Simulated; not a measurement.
# TaWC2: a listed cell, distorted in several ways

Aim: see how energy, forces, stress and gap of TaWC2 answer to further strains and shifts, swapped elements, distortions that keep the symmetry, other functionals. Nothing is relaxed unless a step says so.

Program: an electronic-structure code. Level of theory: DFT PBEsol, scalar-relativistic, plane waves, PAW. These are calculated values, not measurements.

## 1. Starting point

Symmetry: R-3m, No. 166, trigonal system. Conventional cell: a = 3.144 Å, b = 3.144 Å, c = 15.305 Å, α = 90.00°, β = 90.00°, γ = 120.00°. Ta (site symmetry -3m) is surrounded by 6 C at 2.23 Å. Around W (site symmetry -3m) lie 6 C at 2.21 Å. Around C (site symmetry 3m) lie 3 W at 2.21 Å and 3 Ta at 2.23 Å.

As a file:

```
CELL_PARAMETERS angstrom
1.57186 0.90751 5.10162
-1.57186 0.90751 5.10162
0.00000 -1.81502 5.10162
ATOMIC_POSITIONS crystal
Ta 0.50000 0.50000 0.50000
W 0.00000 0.00000 0.00000
C 0.74907 0.74907 0.74907
C 0.25093 0.25093 0.25093
```

The structure comes from the Materials Project (structure only).

## 2. One element swapped, cell strained: Ta → Os, first probe

Against the listed cell: Os takes all sites of Ta, and lengths are scaled by 0.968 as a first guess of the size; strain xx, yy, zz, yz, xz, xy = -0.4, -0.4, -6.4, +0.0, +0.0, +0.0 %; atoms moved by 0.06 Å root mean square, at most 0.08 Å.

File input.yaml:

```yaml
crystal:
  lattice:
    - [1.5158526623, 0.8751779426, 4.6236265367]
    - [-1.5158526623, 0.8751779426, 4.6236265367]
    - [0.0, -1.7503558853, 4.6236265367]
  atoms:
    - { symbol: Os, position: [0.5, 0.5, 0.5] }
    - { symbol: W, position: [0.0, 0.0, 0.0] }
    - { symbol: C, position: [0.7435228252, 0.7435228252, 0.7435228252] }
    - { symbol: C, position: [0.2564771748, 0.2564771748, 0.2564771748] }
basis:
  ecutwfc: 420
kpoints:
  mp_grid: { grid: [9, 9, 9] }
hamiltonian:
  xc: pbesol
scf:
  occupations: { method: gaussian, width: 0.1 }
output:
  forces: true
  stress: true
  eigenvalues: true
```

On the command line:

```
> dft run input.yaml --threads 1 --pin off --max-ram 1331MiB --backend cpu --events-out ev --progress --plain --runs-dir out
```

Output, cut to the lines that bear on the results:

```text
Warning: RAYON_NUM_THREADS=1 ignored (pool sized by the plan → 1); use --threads N
[...]
Pseudopotentials: kind: paw
Pseudopotential: Os, paw, valence charge 16, recommended cutoff 420 eV (normal), Os.paw
Pseudopotential: W, paw, valence charge 14, recommended cutoff 420 eV (normal), W.paw
Pseudopotential: C, paw, valence charge 4, recommended cutoff 420 eV (normal), C.paw
Functional definition: PBEsol
[...]
Crystal: 4 atoms, lattice volume = 36.803 Å³
Basis set: ecut = 420 eV, 711 PW (Γ), FFT grids on a1−a3, a2−a3, a3, exchange–correlation on 48×48×72 points (8 copies of the dense FFT grid, shifted against one another)
Bands: 23, of which v1, the nominal top of the filled ones, is band 19 counted from 1 (18 counted from 0)
Symmetry: 12 space group operations
Space group: R-3m (ITA 166), of the structure as read, at distance tolerance 3.3e-5 Å
k-points: 85 of 729
[...]
SCF iter   1: F=—  HF=-21997.152306 eV  |F-HF|=—  |Δ(HF+E_count)|=         —  Δρ=1.49e-2  dr2=1.16e-1  ethr=1.77e-3  ⟨swp⟩=5.4  Hψ=7958  notcnv=0
[...]
SCF iter   6: F=-21997.136624 eV  HF=-21997.136624 eV  |F-HF|=5.84e-9  |Δ(HF+E_count)|=   1.39e-7  Δρ=6.91e-6  dr2=1.34e-8  ethr=2.63e-10  ⟨swp⟩=5.9  Hψ=8374  notcnv=0
[...]
SCF converged after 6 iterations
Free energy (F): -21997.136624 eV
[...]
E sigma→0 (E₀):  -21997.130659 eV
Entropy (-TS):   -0.011929 eV (-2.982 meV/atom)
Fermi energy:    24.911227 eV
[...]
--- Forces (eV/Å), atoms counted from 1 ---
  atom   1  Os    -0.00000000     0.00000000     0.00000000
  atom   2  W      0.00000000    -0.00000000     0.00000000
  atom   3  C      0.00000000    -0.00000000     3.05790469
  atom   4  C     -0.00000000     0.00000000    -3.05790469
[...]
--- Stress (GPa, compression-positive) ---
       56.747408       0.000000      -0.000000
        0.000000      56.747408       0.000000
       -0.000000       0.000000      34.656654
  P = ⅓ Tr σ = 49.3838 GPa (493.838 kbar)
--- Band table (eV; the first three rows and the last of 85) ---
  k-point 0: bands = ["-61.9145", "-50.2113", "-21.6654", "-21.2551", "-21.2551", "-14.6915", "-14.4113", "-14.4113", "7.9743", "13.9154", "14.0478", "16.7714", "16.7714", "20.7568", "20.7568", "21.6970", "23.0263", "23.0263", "23.6712", "23.6712", "24.1417", "25.8554", "25.8554"]
[...]
```

Wall time 8.6 s (1 thread of an x86-64 CPU, shared host); peak memory 0.39 GiB.

## 3. Substitution of an element, cell strained: Ta → Os

input.yaml: that of step 2 with these lines changed.

```diff
@@ -13,3 +13,3 @@
 kpoints:
-  mp_grid: { grid: [9, 9, 9] }
+  mp_grid: { grid: [18, 18, 18] }
 hamiltonian:
@@ -22 +22,2 @@
   eigenvalues: true
+  populations: true
```

On the command line:

```
> dft run input.yaml --threads 1 --pin off --max-ram 1331MiB --backend cpu --events-out ev --progress --plain --runs-dir out
```

Output, cut to the lines that bear on the results:

```text
Warning: RAYON_NUM_THREADS=1 ignored (pool sized by the plan → 1); use --threads N
[...]
[... 5 set-up lines as earlier in the session ...]
[...]
Crystal: 4 atoms, lattice volume = 36.803 Å³
Basis set: ecut = 420 eV, 711 PW (Γ), FFT grids on a1−a3, a2−a3, a3, exchange–correlation on 48×48×72 points (8 copies of the dense FFT grid, shifted against one another)
Bands: 23, of which v1, the nominal top of the filled ones, is band 19 counted from 1 (18 counted from 0)
[... 2 set-up lines as earlier in the session ...]
k-points: 580 of 5832
[...]
SCF converged after 6 iterations
Free energy (F): -21997.130424 eV
[...]
E sigma→0 (E₀):  -21997.123200 eV
Entropy (-TS):   -0.014448 eV (-3.612 meV/atom)
Fermi energy:    24.908385 eV
[...]
--- Forces (eV/Å), atoms counted from 1 ---
  atom   1  Os    -0.00000000     0.00000000     0.00000000
  atom   2  W      0.00000000     0.00000000     0.00000000
  atom   3  C      0.00000000    -0.00000000     3.03554501
  atom   4  C     -0.00000000     0.00000000    -3.03554501
[...]
--- Stress (GPa, compression-positive) ---
       56.675253       0.000000      -0.000000
        0.000000      56.675253       0.000000
       -0.000000       0.000000      34.898975
  P = ⅓ Tr σ = 49.4165 GPa (494.165 kbar)
--- Band table (eV; the first three rows and the last of 580) ---
[... band rows left out ...]
[...]
--- Löwdin populations: 4 sites ---
  site symbol       q [e]
     0     Os     15.2044
     1      W     13.1684
     2      C      4.7361
     3      C      4.7361
  spilling = 0.004079 (of n_electrons = 38.000000)
```

It took 62 s on 1 thread of an x86-64 CPU, shared host; peak memory 0.63 GiB.

Site by site:

```csv
atom,Löwdin electrons
Os1,15.20
W2,13.17
C3,4.74
C4,4.74
```

The Löwdin counts miss 0.15 of the 38 electrons, which the atomic orbitals do not span, so they are no charges.

## 4. A change within the space group

What differs from the listed cell: strain xx, yy, zz, yz, xz, xy = -3.1, -3.1, -1.6, +0.0, +0.0, +0.0 %; atoms moved by 0.03 Å root mean square, at most 0.04 Å.

File input.yaml:

```yaml
crystal:
  lattice:
    - [1.5226089244, 0.8790786723, 5.0183102227]
    - [-1.5226089244, 0.8790786723, 5.0183102227]
    - [0.0, -1.7581573448, 5.0183102227]
  atoms:
    - { symbol: Ta, position: [0.5, 0.5, 0.5] }
    - { symbol: W, position: [0.0, 0.0, 0.0] }
    - { symbol: C, position: [0.7518390874, 0.7518390874, 0.7518390874] }
    - { symbol: C, position: [0.2481609126, 0.2481609126, 0.2481609126] }
basis:
  ecutwfc: 420
kpoints:
  mp_grid: { grid: [15, 15, 15] }
hamiltonian:
  xc: pbesol
scf:
  occupations: { method: gaussian, width: 0.1 }
output:
  forces: true
  stress: true
  eigenvalues: true
```

On the command line:

```
> dft run input.yaml --threads 1 --pin off --max-ram 1331MiB --backend cpu --events-out ev --progress --plain --runs-dir out
```

Output, cut to the lines that bear on the results:

```text
Warning: RAYON_NUM_THREADS=1 ignored (pool sized by the plan → 1); use --threads N
[...]
[... 1 set-up line as earlier in the session ...]
Pseudopotential: Ta, paw, valence charge 13, recommended cutoff 420 eV (normal), Ta.paw
[... 3 set-up lines as earlier in the session ...]
[...]
Crystal: 4 atoms, lattice volume = 40.302 Å³
Basis set: ecut = 420 eV, 791 PW (Γ), FFT grids on a1−a3, a2−a3, a3, exchange–correlation on 48×48×72 points (8 copies of the dense FFT grid, shifted against one another)
Bands: 22, of which v1, the nominal top of the filled ones, is band 18 counted from 1 (17 counted from 0)
[... 1 set-up line as earlier in the session ...]
Space group: R-3m (ITA 166), of the structure as read, at distance tolerance 3.4e-5 Å
k-points: 344 of 3375
[...]
SCF iter   1: F=—  HF=-20557.262584 eV  |F-HF|=—  |Δ(HF+E_count)|=         —  Δρ=7.50e-3  dr2=2.21e-2  ethr=1.77e-3  ⟨swp⟩=5.3  Hψ=35053  notcnv=0
[...]
SCF iter   6: F=-20557.257904 eV  HF=-20557.257904 eV  |F-HF|=8.52e-9  |Δ(HF+E_count)|=   1.96e-8  Δρ=5.13e-6  dr2=1.30e-8  ethr=2.86e-10  ⟨swp⟩=5.5  Hψ=28053  notcnv=0
[...]
SCF converged after 6 iterations
Free energy (F): -20557.257904 eV
[...]
E sigma→0 (E₀):  -20557.254338 eV
Entropy (-TS):   -0.007132 eV (-1.783 meV/atom)
Fermi energy:    22.420477 eV
[...]
--- Forces (eV/Å), atoms counted from 1 ---
  atom   1  Ta     0.00000000     0.00000000     0.00000000
  atom   2  W     -0.00000000     0.00000000     0.00000000
  atom   3  C      0.00000000     0.00000000    -1.11311847
  atom   4  C      0.00000000    -0.00000000     1.11311847
[...]
--- Stress (GPa, compression-positive) ---
       21.598141       0.000000      -0.000000
        0.000000      21.598141       0.000000
       -0.000000       0.000000      17.004264
  P = ⅓ Tr σ = 20.0668 GPa (200.668 kbar)
--- Band table (eV; the first three rows and the last of 344) ---
[... band rows left out ...]
[...]
```

Run time: 30 s. Hardware: 1 thread of an x86-64 CPU, shared host; peak memory 0.54 GiB.

## 5. A change within a subgroup

Against the listed cell: strain xx, yy, zz, yz, xz, xy = +1.2, +1.2, -0.3, +0.0, +0.0, +0.0 %; atoms moved by 0.25 Å root mean square, at most 0.41 Å.

File input.yaml:

```yaml
crystal:
  lattice:
    - [1.5908588748, 0.9184827996, 5.0867739587]
    - [-1.5908588748, 0.9184827996, 5.0867739587]
    - [0.0, -1.8369655993, 5.0867739587]
  atoms:
    - { symbol: Ta, position: [0.4947892653, 0.4947892653, 0.4947892653] }
    - { symbol: W, position: [-0.0041589312, -0.0041589312, -0.0041589312] }
    - { symbol: C, position: [0.7316278243, 0.7316278243, 0.7316278243] }
    - { symbol: C, position: [0.2777418416, 0.2777418416, 0.2777418416] }
basis:
  ecutwfc: 420
kpoints:
  mp_grid: { grid: [15, 15, 15] }
hamiltonian:
  xc: pbesol
scf:
  occupations: { method: gaussian, width: 0.1 }
output:
  forces: true
  stress: true
  eigenvalues: true
```

On the command line:

```
> dft run input.yaml --threads 1 --pin off --max-ram 1331MiB --backend cpu --events-out ev --progress --plain --runs-dir out
```

Output, cut to the lines that bear on the results:

```text
Warning: RAYON_NUM_THREADS=1 ignored (pool sized by the plan → 1); use --threads N
[...]
[... 5 set-up lines as earlier in the session ...]
[...]
Crystal: 4 atoms, lattice volume = 44.596 Å³
Basis set: ecut = 420 eV, 857 PW (Γ), FFT grids on a1−a3, a2−a3, a3, exchange–correlation on 48×48×80 points (8 copies of the dense FFT grid, shifted against one another)
Bands: 22, of which v1, the nominal top of the filled ones, is band 18 counted from 1 (17 counted from 0)
Symmetry: 6 space group operations
Space group: R3m (ITA 160), of the structure as read, at distance tolerance 3.5e-5 Å
k-points: 344 of 3375 (time reversal used)
[...]
SCF iter   1: F=—  HF=-20555.194172 eV  |F-HF|=—  |Δ(HF+E_count)|=         —  Δρ=1.36e-2  dr2=1.62e-1  ethr=1.77e-3  ⟨swp⟩=5.3  Hψ=34906  notcnv=0
[...]
SCF iter   7: F=-20555.169445 eV  HF=-20555.169445 eV  |F-HF|=1.23e-9  |Δ(HF+E_count)|=   1.62e-8  Δρ=2.24e-6  dr2=2.44e-9  ethr=2.86e-10  ⟨swp⟩=5.1  Hψ=28709  notcnv=0
[...]
SCF converged after 7 iterations
Free energy (F): -20555.169445 eV
[...]
E sigma→0 (E₀):  -20555.164942 eV
Entropy (-TS):   -0.009006 eV (-2.251 meV/atom)
Fermi energy:    20.022054 eV
[...]
--- Forces (eV/Å), atoms counted from 1 ---
  atom   1  Ta    -0.00000000    -0.00000000     0.55219828
  atom   2  W     -0.00000000    -0.00000000     0.74214537
  atom   3  C     -0.00000000    -0.00000000     5.27945569
  atom   4  C      0.00000000     0.00000000    -6.57382916
[...]
--- Stress (GPa, compression-positive) ---
        1.991203       0.000000      -0.000000
        0.000000       1.991203       0.000000
       -0.000000       0.000000      -0.097051
  P = ⅓ Tr σ = 1.2951 GPa (12.951 kbar)
--- Band table (eV; the first three rows and the last of 344) ---
[... band rows left out ...]
[...]
```

It took 57 s on 1 thread of an x86-64 CPU, shared host; peak memory 0.63 GiB.

## 6. Another functional, on a distorted cell: PBE

The change: strain xx, yy, zz, yz, xz, xy = -0.1, -0.1, -9.1, +0.0, +0.0, +0.0 %; atoms moved by 0.15 Å root mean square, at most 0.21 Å.

File input.yaml:

```yaml
crystal:
  lattice:
    - [1.5703933208, 0.9066670065, 4.6377293951]
    - [-1.5703933208, 0.9066670065, 4.6377293951]
    - [0.0, -1.8133340131, 4.6377293951]
  atoms:
    - { symbol: Ta, position: [0.5, 0.5, 0.5] }
    - { symbol: W, position: [0.0, 0.0, 0.0] }
    - { symbol: C, position: [0.762927437, 0.762927437, 0.762927437] }
    - { symbol: C, position: [0.237072563, 0.237072563, 0.237072563] }
basis:
  ecutwfc: 420
kpoints:
  mp_grid: { grid: [15, 15, 15] }
hamiltonian:
  xc: pbe
scf:
  occupations: { method: gaussian, width: 0.1 }
output:
  forces: true
  stress: true
  eigenvalues: true
```

On the command line:

```
> dft run input.yaml --threads 1 --pin off --max-ram 1331MiB --backend cpu --events-out ev --progress --plain --runs-dir out
```

Output, cut to the lines that bear on the results:

```text
Warning: RAYON_NUM_THREADS=1 ignored (pool sized by the plan → 1); use --threads N
[...]
[... 4 set-up lines as earlier in the session ...]
Functional definition: PBE
[...]
Crystal: 4 atoms, lattice volume = 39.620 Å³
Basis set: ecut = 420 eV, 771 PW (Γ), FFT grids on a1−a3, a2−a3, a3, exchange–correlation on 48×48×72 points (8 copies of the dense FFT grid, shifted against one another)
Bands: 22, of which v1, the nominal top of the filled ones, is band 18 counted from 1 (17 counted from 0)
[... 2 set-up lines as earlier in the session ...]
k-points: 344 of 3375
[...]
SCF iter   1: F=—  HF=-20817.933932 eV  |F-HF|=—  |Δ(HF+E_count)|=         —  Δρ=8.66e-3  dr2=2.59e-2  ethr=1.77e-3  ⟨swp⟩=5.4  Hψ=35559  notcnv=0
[...]
SCF iter   6: F=-20817.926892 eV  HF=-20817.926892 eV  |F-HF|=4.28e-8  |Δ(HF+E_count)|=   8.06e-8  Δρ=1.26e-5  dr2=6.87e-8  ethr=2.86e-10  ⟨swp⟩=7.2  Hψ=35072  notcnv=0
[...]
SCF converged after 6 iterations
Free energy (F): -20817.926892 eV
[...]
E sigma→0 (E₀):  -20817.923607 eV
Entropy (-TS):   -0.006570 eV (-1.643 meV/atom)
Fermi energy:    22.753416 eV
[...]
--- Forces (eV/Å), atoms counted from 1 ---
  atom   1  Ta    -0.00000000     0.00000000    -0.00000000
  atom   2  W      0.00000000     0.00000000    -0.00000000
  atom   3  C      0.00000000     0.00000000    -5.24780939
  atom   4  C      0.00000000    -0.00000000     5.24780939
[...]
--- Stress (GPa, compression-positive) ---
       35.105668       0.000000       0.000000
        0.000000      35.105668      -0.000000
       -0.000000      -0.000000      63.846412
  P = ⅓ Tr σ = 44.6859 GPa (446.859 kbar)
--- Band table (eV; the first three rows and the last of 344) ---
[... band rows left out ...]
[...]
```

Run time: 30 s. Hardware: 1 thread of an x86-64 CPU, shared host; peak memory 0.54 GiB.

## 7. All points side by side

```
step                                                case  energy (meV/atom)  pressure (GPa)  largest force (eV/Å)  gap on the mesh (eV)
   3  substitution of an element, cell strained: Ta → Os                n/a            49.4                  3.04                  0.00
   4                     a change within the space group               +0.0            20.1                  1.11                  0.00
   5                          a change within a subgroup             +522.3             1.3                  6.57                  0.00
   6        another functional, on a distorted cell: PBE                n/a            44.7                  5.25                  0.00
```

Energies are counted from step 4, with the smearing taken to zero. Other atoms or functionals have another zero of energy (n/a). A gap of 0.00 means none on the mesh at this level.

In words: Among the distorted cells of the listed formula and level the largest force, 6.57 eV/Å, acts on C4 in step 5. The distorted cells of the listed formula and level show no gap on the mesh. The runs treat Os, Ta, W without spin-orbit coupling.
